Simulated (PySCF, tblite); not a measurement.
# C₇H₁₂GeO: geometry, infrared bands and NMR shifts

Wanted: the infrared bands and NMR shifts of C₇H₁₂GeO (`C(=[C]1\C[CH2][GeH2]1)/C1COC1`), by calculation.

Computed with tblite 0.8.0 and PySCF 2.14.0, with density-fitted response routines of our own, on a single molecule in the gas phase. Atoms are numbered from 0 throughout.

### Step 1. The starting structure

21 atoms, charge 0, multiplicity 1; geometry from: force field or distance geometry start.

Bonds of the start (Å): C0–C1 1.32, C1–C2 1.50, C2–C3 1.53, C3–Ge4 1.94, C0–C5 1.51, C5–C6 1.51, C6–O7 1.39, O7–C8 1.41, Ge4–C1 1.94, C8–C5 1.49, C0–H9 1.09, C2–H10 1.09, C2–H11 1.11, C3–H12 1.12, C3–H13 1.10, Ge4–H14 1.53, Ge4–H15 1.55, C5–H16 1.12, C6–H17 1.09, C6–H18 1.11, C8–H19 1.09, C8–H20 1.12.

### Step 2. Optimising the geometry with GFN2-xTB

The job: settings as JSON, then the geometry in Å.

```
{"job": {"kind": "relax", "xc": "GFN2-xTB", "basis": "xTB"}, "charge": 0, "multiplicity": 1}
C     -0.363700    -0.606700    -0.169600
C      0.867400    -0.341200     0.234800
C      2.107300    -1.188100     0.319600
C      3.037700     0.010700     0.133100
Ge     1.770800     1.211900     0.971800
C     -1.458500     0.433600    -0.143100
C     -2.479300     0.140200    -1.212000
O     -3.444900     0.637400    -0.343900
C     -2.649500     0.114000     0.697100
H     -0.583900    -1.612200    -0.528900
H      2.248500    -1.691300     1.276600
H      2.259000    -1.904300    -0.512000
H      3.946700    -0.183800     0.756300
H      3.228300     0.261700    -0.918500
H      1.362200     2.466200     0.192600
H      1.827700     1.288900     2.514600
H     -1.097200     1.488200    -0.096000
H     -2.340400     0.666000    -2.159000
H     -2.620300    -0.959100    -1.309000
H     -2.897600    -0.945400     0.816500
H     -2.729400     0.730200     1.633100
```

Started as:

```sh
OMP_NUM_THREADS=1 python probes_run.py task.json out
```

The driver reads the jobs from task.json and runs them one after another.

The log of the run:

```text
step      E/eV     max force
  0    -733.62554    3.419
  1    -734.03927    1.488
  2    -734.19268    1.136
  3    -734.39114    0.921
  4    -734.45360    0.735
  5    -734.50754    0.677
  6    -734.56075    0.543
  7    -734.60361    0.531
  8    -734.63375    0.391
  9    -734.65534    0.363
 10    -734.67662    0.337
 11    -734.69848    0.408
 12    -734.71952    0.377
 13    -734.73512    0.276
 14    -734.74437    0.227
 15    -734.75137    0.194
 16    -734.75870    0.231
 17    -734.76532    0.194
 18    -734.77039    0.169
 19    -734.77437    0.176
 20    -734.77847    0.187
 21    -734.78321    0.214
 22    -734.78783    0.154
 23    -734.79153    0.143
 24    -734.79489    0.139
 25    -734.79879    0.205
 26    -734.80279    0.202
 27    -734.80615    0.126
 28    -734.80897    0.112
 29    -734.81204    0.118
 30    -734.81593    0.174
 31    -734.82025    0.154
 32    -734.82422    0.149
 33    -734.82725    0.187
 34    -734.82971    0.246
 35    -734.83347    0.188
 36    -734.83717    0.116
 37    -734.83858    0.089
 38    -734.83973    0.080
 39    -734.84073    0.063
 40    -734.84194    0.058
 41    -734.84297    0.104
 42    -734.84372    0.061
 43    -734.84444    0.056
 44    -734.84521    0.058
 45    -734.84580    0.057
 46    -734.84685    0.061
 47    -734.84782    0.067
 48    -734.84889    0.070
 49    -734.85008    0.088
 50    -734.85148    0.089
 51    -734.85281    0.073
 52    -734.85383    0.067
 53    -734.85454    0.059
 54    -734.85518    0.057
 55    -734.85585    0.049
 56    -734.85647    0.080
 57    -734.85700    0.053
 58    -734.85748    0.055
 59    -734.85793    0.051
 60    -734.85835    0.059
 61    -734.85878    0.069
 62    -734.85922    0.050
 63    -734.85964    0.045
 64    -734.85997    0.040
 65    -734.86023    0.038
 66    -734.86050    0.041
 67    -734.86082    0.047
 68    -734.86122    0.053
 69    -734.86169    0.061
 70    -734.86227    0.062
 71    -734.86301    0.066
 72    -734.86386    0.064
 73    -734.86463    0.053
 74    -734.86517    0.047
 75    -734.86555    0.044
 76    -734.86584    0.041
 77    -734.86605    0.028
 78    -734.86622    0.030
 79    -734.86640    0.031
 80    -734.86661    0.039
 81    -734.86684    0.038
 82    -734.86707    0.037
 83    -734.86731    0.037
 84    -734.86755    0.037
 85    -734.86781    0.041
 86    -734.86806    0.041
 87    -734.86828    0.040
 88    -734.86849    0.033
 89    -734.86870    0.037
 90    -734.86890    0.036
 91    -734.86906    0.038
 92    -734.86921    0.032
 93    -734.86938    0.031
 94    -734.86960    0.030
 95    -734.86981    0.033
 96    -734.86999    0.024
 97    -734.87015    0.035
 98    -734.87032    0.041
 99    -734.87053    0.033
100    -734.87073    0.037
101    -734.87088    0.025
102    -734.87102    0.032
103    -734.87116    0.029
104    -734.87130    0.026
105    -734.87142    0.023
106    -734.87151    0.025
107    -734.87157    0.022
108    -734.87161    0.016
109    -734.87164    0.016
110    -734.87168    0.020
111    -734.87172    0.019
112    -734.87176    0.015
113    -734.87180    0.014
114    -734.87183    0.016
115    -734.87186    0.014
116    -734.87189    0.012
117    -734.87191    0.010
118    -734.87194    0.010
119    -734.87195    0.009
```

Hardware: 1 thread of Arm Neoverse N1, shared host.

Along the way: (not every step is listed)

```
step  energy from step 0 (eV)  largest force (eV/Å)
   0                   0.0000                3.4193
   1                  -0.4137                1.4877
   2                  -0.5671                1.1359
   3                  -0.7656                0.9214
   4                  -0.8281                0.7352
   5                  -0.8820                0.6774
   6                  -0.9352                0.5428
   7                  -0.9781                0.5309
   8                  -1.0082                0.3907
  18                  -1.1449                0.1685
  28                  -1.1834                0.1120
  38                  -1.2142                0.0800
  48                  -1.2233                0.0700
  58                  -1.2319                0.0552
  68                  -1.2357                0.0534
  78                  -1.2407                0.0296
  88                  -1.2429                0.0334
  98                  -1.2448                0.0406
 108                  -1.2461                0.0156
 114                  -1.2463                0.0158
 115                  -1.2463                0.0145
 116                  -1.2464                0.0121
 117                  -1.2464                0.0102
 118                  -1.2464                0.0100
 119                  -1.2464                0.0088
```

Distances of close pairs at the start and the end, largest changes first:

```
   bond  before (Å)  after (Å)  change (Å)
 C3–Ge4       1.937      1.997      +0.060
  C5–C8       1.492      1.540      +0.048
  C6–O7       1.390      1.428      +0.038
Ge4–H15       1.546      1.511      -0.035
  C5–C6       1.507      1.540      +0.033
 C3–H12       1.119      1.087      -0.032
 C8–H20       1.123      1.093      -0.031
  C0–C5       1.510      1.485      -0.026
```

The final coordinates are the input of the step that follows.

### Step 3. Infrared spectrum with GFN2-xTB

The job: settings as JSON, then the geometry in Å.

```
{"job": {"kind": "ir", "xc": "GFN2-xTB", "basis": "xTB"}, "charge": 0, "multiplicity": 1}
C     -0.399290    -0.643605    -0.062666
C      0.846754    -0.301171     0.222088
C      2.086115    -1.167327     0.228460
C      3.199868    -0.102288     0.338300
Ge     1.847211     1.333482     0.650082
C     -1.529352     0.319198    -0.031840
C     -2.500282     0.304286    -1.226538
O     -3.605738    -0.017219    -0.381561
C     -2.773163    -0.096544     0.775679
H     -0.651774    -1.665642    -0.327459
H      2.080737    -1.829035     1.096581
H      2.171075    -1.794687    -0.659806
H      3.924283    -0.311012     1.121986
H      3.745456     0.011139    -0.596842
H      1.778623     2.511226    -0.296990
H      1.705931     1.888955     2.048125
H     -1.156757     1.316176     0.219883
H     -2.640449     1.259243    -1.739311
H     -2.311453    -0.483400    -1.962663
H     -2.737504    -1.112853     1.180680
H     -3.089210     0.598019     1.558045
```

The log of the run:

```text
mode    cm-1     km/mol
  1      32.1      0.19
  2      49.1      0.66
  3      69.6      4.63
  4     110.9      4.21
  5     118.4      0.01
  6     259.7      0.12
  7     309.5      2.11
  8     347.0     11.32
  9     367.4     24.47
 10     414.6      0.65
 11     479.7     14.07
 12     525.3     30.79
 13     539.9     46.08
 14     581.5    227.58
 15     670.0     12.44
 16     719.8     38.71
 17     777.9      1.04
 18     820.6    257.20
 19     829.9     49.61
 20     881.5      1.93
 21     893.7      1.79
 22     918.3      1.27
 23    1000.8      1.11
 24    1016.3     19.39
 25    1030.3      7.43
 26    1053.7     39.33
 27    1067.4     12.93
 28    1076.5     59.89
 29    1105.2      1.36
 30    1108.2      0.06
 31    1128.3      7.87
 32    1158.6      3.51
 33    1176.2      1.63
 34    1193.1      1.87
 35    1198.2      0.15
 36    1231.6      3.60
 37    1251.5      0.00
 38    1253.1      6.04
 39    1267.5      5.05
 40    1336.1      0.54
 41    1448.5      1.57
 42    1470.9      2.56
 43    1472.0      1.96
 44    1481.5      0.46
 45    1712.5      2.61
 46    1867.5    313.16
 47    1947.8    558.48
 48    2916.9     42.69
 49    2919.8      6.95
 50    2937.6     61.88
 51    2949.2     76.54
 52    2949.8     31.27
 53    2955.4     22.78
 54    2977.8     33.82
 55    2989.5     57.31
 56    3002.9     38.31
 57    3010.2     69.25
```

Hardware: 1 thread of Arm Neoverse N1, shared host.

Which atoms move in the most intense modes:

```
cm⁻¹  km/mol                                  atoms
 582   227.6  H15 26 %, H14 24 %, Ge4 11 %, C1 11 %
 821   257.2                     H15 48 %, H14 46 %
1076    59.9              O7 43 %, C6 24 %, C8 22 %
1868   313.2                     H14 58 %, H15 40 %
1948   558.5                     H15 58 %, H14 40 %
2938    61.9           H16 68 %, H18 12 %, H19 11 %
2949    76.5           H17 61 %, H18 15 %, H20 13 %
3010    69.2                                H9 92 %
```

### Step 4. Nuclear shieldings: PBE0/pcSseg-1

Settings changed since step 3:

```diff
@@ -1,2 +1,2 @@
-{"job": {"kind": "ir", "xc": "GFN2-xTB", "basis": "xTB"}, "charge": 0, "multiplicity": 1}
+{"job": {"kind": "nmr", "xc": "PBE0", "basis": "pcSseg-1"}, "charge": 0, "multiplicity": 1}
 C     -0.399290    -0.643605    -0.062666
```

Level: GIAO PBE0/pcSseg-1 NMR shielding, non-relativistic, gas phase.

The log of the run:

```text
coarse grid: 78520 points
cycle   1  E = -2425.0323200476  dE =  6.210e-01  |g| = 1.062e+00  |ddm| = 4.297e+00
cycle   2  E = -2424.9113216885  dE =  1.210e-01  |g| = 1.290e+00  |ddm| = 1.585e+00
cycle   3  E = -2425.1576111934  dE = -2.463e-01  |g| = 1.847e-01  |ddm| = 1.074e+00
cycle   4  E = -2425.1631686134  dE = -5.557e-03  |g| = 7.953e-02  |ddm| = 1.638e-01
cycle   5  E = -2425.1642093392  dE = -1.041e-03  |g| = 1.918e-02  |ddm| = 7.297e-02
cycle   6  E = -2425.1642935729  dE = -8.423e-05  |g| = 6.899e-03  |ddm| = 2.232e-02
cycle   7  E = -2425.1643030872  dE = -9.514e-06  |g| = 1.228e-03  |ddm| = 6.304e-03
final grid: 167168 points
cycle   8  E = -2425.1643016130  dE =  2.766e-07  |g| = 1.796e-03  |ddm| = 4.618e-03
cycle   9  E = -2425.1643003168  dE =  1.296e-06  |g| = 2.924e-03  |ddm| = 4.564e-03
cycle  10  E = -2425.1643024208  dE = -2.104e-06  |g| = 2.937e-04  |ddm| = 2.810e-03
cycle  11  E = -2425.1643024430  dE = -2.217e-08  |g| = 5.684e-05  |ddm| = 3.265e-04
cycle  12  E = -2425.1643024436  dE = -6.085e-10  |g| = 9.096e-06  |ddm| = 5.051e-05
converged SCF energy = -2425.1643024436

GIAO shielding tensors (ppm)
atom      isotropic    diamagn.    paramagn.     s11        s22        s33       span
  0 C       39.674     253.474    -213.800    -72.958     60.085    131.895    204.853
  1 C       31.130     259.963    -228.833    -49.103     33.010    109.484    158.587
  2 C      149.015     248.028     -99.013    121.061    154.298    171.687     50.627
  3 C      174.746     254.948     -80.202    154.473    173.756    196.008     41.535
  4 Ge    1466.992    2755.688   -1288.696   1374.703   1412.305   1613.966    239.262
  5 C      142.171     238.334     -96.164    126.319    149.643    150.550     24.232
  6 C      108.233     250.203    -141.970     80.984     84.808    158.908     77.924
  7 O      331.470     399.047     -67.577    264.809    360.706    368.895    104.086
  8 C      108.108     250.567    -142.460     80.640     84.374    159.309     78.669
  9 H       24.977      34.031      -9.054     22.194     23.790     28.946      6.752
 10 H       28.539      30.469      -1.929     24.112     28.156     33.349      9.237
 11 H       28.731      30.667      -1.937     23.819     28.142     34.231     10.412
 12 H       30.072      29.341       0.731     25.878     26.943     37.395     11.517
 13 H       29.853      30.099      -0.246     26.035     27.232     36.292     10.257
 14 H       26.640      29.261      -2.621     20.736     21.863     37.322     16.587
 15 H       26.639      29.333      -2.694     20.983     21.763     37.172     16.189
 16 H       28.543      32.185      -3.642     24.018     28.386     33.226      9.207
 17 H       26.778      30.143      -3.365     23.936     26.315     30.084      6.147
 18 H       27.061      31.024      -3.963     24.167     26.913     30.103      5.936
 19 H       27.098      30.921      -3.823     24.169     27.022     30.102      5.933
 20 H       26.804      30.028      -3.225     23.939     26.363     30.109      6.170
```

It took 1.8 min on 1 thread of Arm Neoverse N1, shared host; peak memory 1.1 GiB.

Shifts follow as δ = σ(reference) − σ, with reference shieldings (ppm) from runs at the same level and on the same kind of geometry: 1H TMS 31.72, 13C TMS 186.9, 17O H2O 336.1, 73Ge GeMe4 1331. The references are single molecules in the gas phase, so shifts against H2O, NH3, PH3, H3PO4 or CFCl3 are not on the usual liquid scales and can be off by tens of ppm. Atoms listed in one row are averaged.

```
   atoms                                                  environment  σ (ppm)  δ (ppm)
      C1                              fully substituted alkene carbon     31.1    155.8
      C0                                                    alkene CH     39.7    147.3
  C6, C8                                          sp3 CH2 bonded to O    108.2     78.8
      C5                                               allylic sp3 CH    142.2     44.8
      C2                                              allylic sp3 CH2    149.0     37.9
      C3                                         sp3 CH2 bonded to Ge    174.7     12.2
      H9                                     hydrogen on an alkene CH    24.98     6.74
H14, H15  hydrogen on a germanium bonded to 2 C, in a 4-membered ring    26.64     5.08
H17, H20                           hydrogen on an sp3 CH2 bonded to O    26.79     4.93
H18, H19                           hydrogen on an sp3 CH2 bonded to O    27.08     4.64
     H16                                hydrogen on an allylic sp3 CH    28.54     3.17
H10, H11                               hydrogen on an allylic sp3 CH2    28.63     3.08
H12, H13                          hydrogen on an sp3 CH2 bonded to Ge    29.96     1.75
     Ge4           germanium bonded to 2 C, 2 H, in a 4-membered ring     1467     -136
      O7                                                 ether oxygen    331.5      4.6
```

The run also stored atomic charges by several schemes (e):

```
 atoms  Mulliken    IAO  Hirshfeld  ESP fit
    C0      0.01  -0.15      -0.06    -0.59
    C1     -0.52  -0.22      -0.09     0.08
    C2     -0.09  -0.27      -0.08    -0.04
    C3     -0.45  -0.50      -0.15    -0.32
   Ge4      0.50   0.57       0.33     0.30
    C5     -0.46  -0.14      -0.04     0.00
C6, C8      0.19  -0.04       0.01     0.23
    O7     -0.52  -0.43      -0.18    -0.48
```

Mayer bond orders: C0–C1 1.87, C1–C2 1.00, C2–C3 0.97, C3–Ge4 0.96, C0–C5 0.99, C5–C6 1.00, C6–O7 0.93, O7–C8 0.93, Ge4–C1 0.85, C8–C5 0.99.

Ring of atoms C1, C2, C3, Ge4: NICS(0) 2.8, NICS(1) -0.5, NICS(1)zz 5.1 ppm (means of both faces).

Ring of atoms C5, C6, O7, C8: NICS(0) 1.6, NICS(1) 2.2, NICS(1)zz 5.0 ppm (means of both faces).

### Step 5. What came out

```
                                                               quantity                                         value
                              strongest single infrared mode (GFN2-xTB)                         1948 cm⁻¹, 558 km/mol
                                           zero-point energy (GFN2-xTB)                                103.5 kcal/mol
13C shifts against TMS (PBE0/pcSseg-1, means over atoms taken as alike)      155.8, 147.3, 78.8, 44.8, 37.9, 12.2 ppm
 1H shifts against TMS (PBE0/pcSseg-1, means over atoms taken as alike)  6.74, 5.08, 4.93, 4.64, 3.17, 3.08, 1.75 ppm
                              73Ge shifts against GeMe4 (PBE0/pcSseg-1)                                      -136 ppm
                                 17O shifts against H2O (PBE0/pcSseg-1)                                       4.6 ppm
```

What this shows: The optimisation took 119 steps and gained 1.246 eV; among the close pairs (by a distance rule), C3–Ge4 changed most, from 1.937 to 1.997 Å. All 57 modes are real, so the xTB geometry is a minimum. The strongest single mode, at 1948 cm⁻¹, moves mainly H15 and H14. GFN2-xTB is a fitted tight-binding method: band positions and strengths are rough. Its intensities can rank the bands wrongly. H9 (hydrogen on an alkene CH) lies farthest downfield among hydrogen, at 6.74 ppm; attached to an sp2 carbon and in the plane of the double bond. At PBE0/pcSseg-1: The widest tensor belongs to Ge4: span 239 ppm, with a paramagnetic part of -1289 ppm. Spin-orbit coupling is left out, which matters for shieldings and couplings at and beside the heavy atoms.
